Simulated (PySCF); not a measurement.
# GeTe with other numerical set-ups

Aim: see how much the energy and properties of GeTe depend on the numerical set-up.

Method: each script names its method and basis; program: PySCF 2.14.0.

10 further runs of the same task are left out: 2 for a known fault of the program, 8 that didn't finish.

## 1. The system as given

GeTe: 2 atoms, charge 0, spin multiplicity 1.

Bond lengths: Ge1–Te2 2.604 Å.

## 2. The base run

File input.py:

```python
from pyscf import gto, scf, mp

mol = gto.M(
    atom='Ge 0 0 0; Te 0 0 2.604',
    basis='lanl2dz',
    ecp={'Ge': 'lanl2dz', 'Te': 'lanl2dz'},
    charge=0,
    spin=0,
    verbose=3,
)
mf = scf.RHF(mol)
mf.kernel()
mp.MP2(mf).kernel()
mf.dip_moment()
print('orbital energies (hartree):', mf.mo_energy[..., max(0, mol.nelec[1]-3):mol.nelec[0]+3].round(4))
```

Started as:

```sh
$ OMP_NUM_THREADS=1 python input.py
```

Its log is not repeated here.

It gives: E(SCF) = -11.487203 Eh, E(MP2) − E(SCF) = -0.08860 Eh, μ = 3.40 D (of the SCF density).

The bond length is a typed value, not an optimised one.

## 3. Sbkjc

Run 1 changes basis set: lanl2dz → sbkjc. The core potential changes with it: totals don't compare.

input.py: that of step 2 with these lines changed.

```diff
@@ -4,4 +4,4 @@
     atom='Ge 0 0 0; Te 0 0 2.604',
-    basis='lanl2dz',
-    ecp={'Ge': 'lanl2dz', 'Te': 'lanl2dz'},
+    basis='sbkjc',
+    ecp={'Ge': 'sbkjc', 'Te': 'sbkjc'},
     charge=0,
```

Started as:

```sh
$ OMP_NUM_THREADS=1 python input.py
```

Standard output:

```text
converged SCF energy = -11.5653168311681
E(RMP2) = -11.656707226317  E_corr = -0.0913903951489232
E(SCS-RMP2) = -11.6554465687509  E_corr = -0.0901297375828327
Dipole moment(X, Y, Z, Debye):  0.00000,  0.00000, -3.44757
orbital energies (hartree): [-0.3379 -0.3039 -0.3039 -0.0259 -0.0259  0.0655]
```

Wall time 0.84 s (1 thread of Arm Neoverse V1, shared host); peak memory 0.14 GiB.

This run: E(SCF) = -11.565317 Eh, E(MP2) − E(SCF) = -0.09139 Eh, μ = 3.45 D (of the SCF density).

## 4. Cartesian functions on

Run 2 changes Cartesian functions: off → on.

input.py: that of step 2 with these lines changed.

```diff
@@ -8,2 +8,3 @@
     spin=0,
+    cart=True,
     verbose=3,
```

Started as:

```sh
$ OMP_NUM_THREADS=1 python input.py
```

Standard output:

```text
converged SCF energy = -11.487202912488
E(RMP2) = -11.5757995551878  E_corr = -0.0885966426998108
E(SCS-RMP2) = -11.5756311675566  E_corr = -0.0884282550686324
Dipole moment(X, Y, Z, Debye): -0.00000,  0.00000, -3.40056
orbital energies (hartree): [-0.3381 -0.3075 -0.3075 -0.0247 -0.0247  0.0803]
```

Wall time 0.74 s (1 thread of Arm Neoverse V1, shared host).

Result: E(SCF) = -11.487203 Eh (no change), E(MP2) − E(SCF) = -0.08860 Eh, μ = 3.40 D (of the SCF density).

## 5. All runs together

```
                   run  E(SCF) (hartree)  from base (eV)  SCF dipole (D)  functions              after the SCF
                  base        -11.487203               0            3.40         16  MP2 correlation -2.411 eV
                 sbkjc        -11.565317  not comparable            3.45         16  MP2 correlation -2.487 eV
Cartesian functions on        -11.487203          0.0000            3.40        n/a  MP2 correlation -2.411 eV
```

Wall time on 1 thread of Arm Neoverse V1, shared host, start-up included: base 0.9 s; sbkjc 0.84 s; Cartesian functions on 0.74 s.

The SCF energy stays the same, to the digits that matter, with Cartesian functions on.
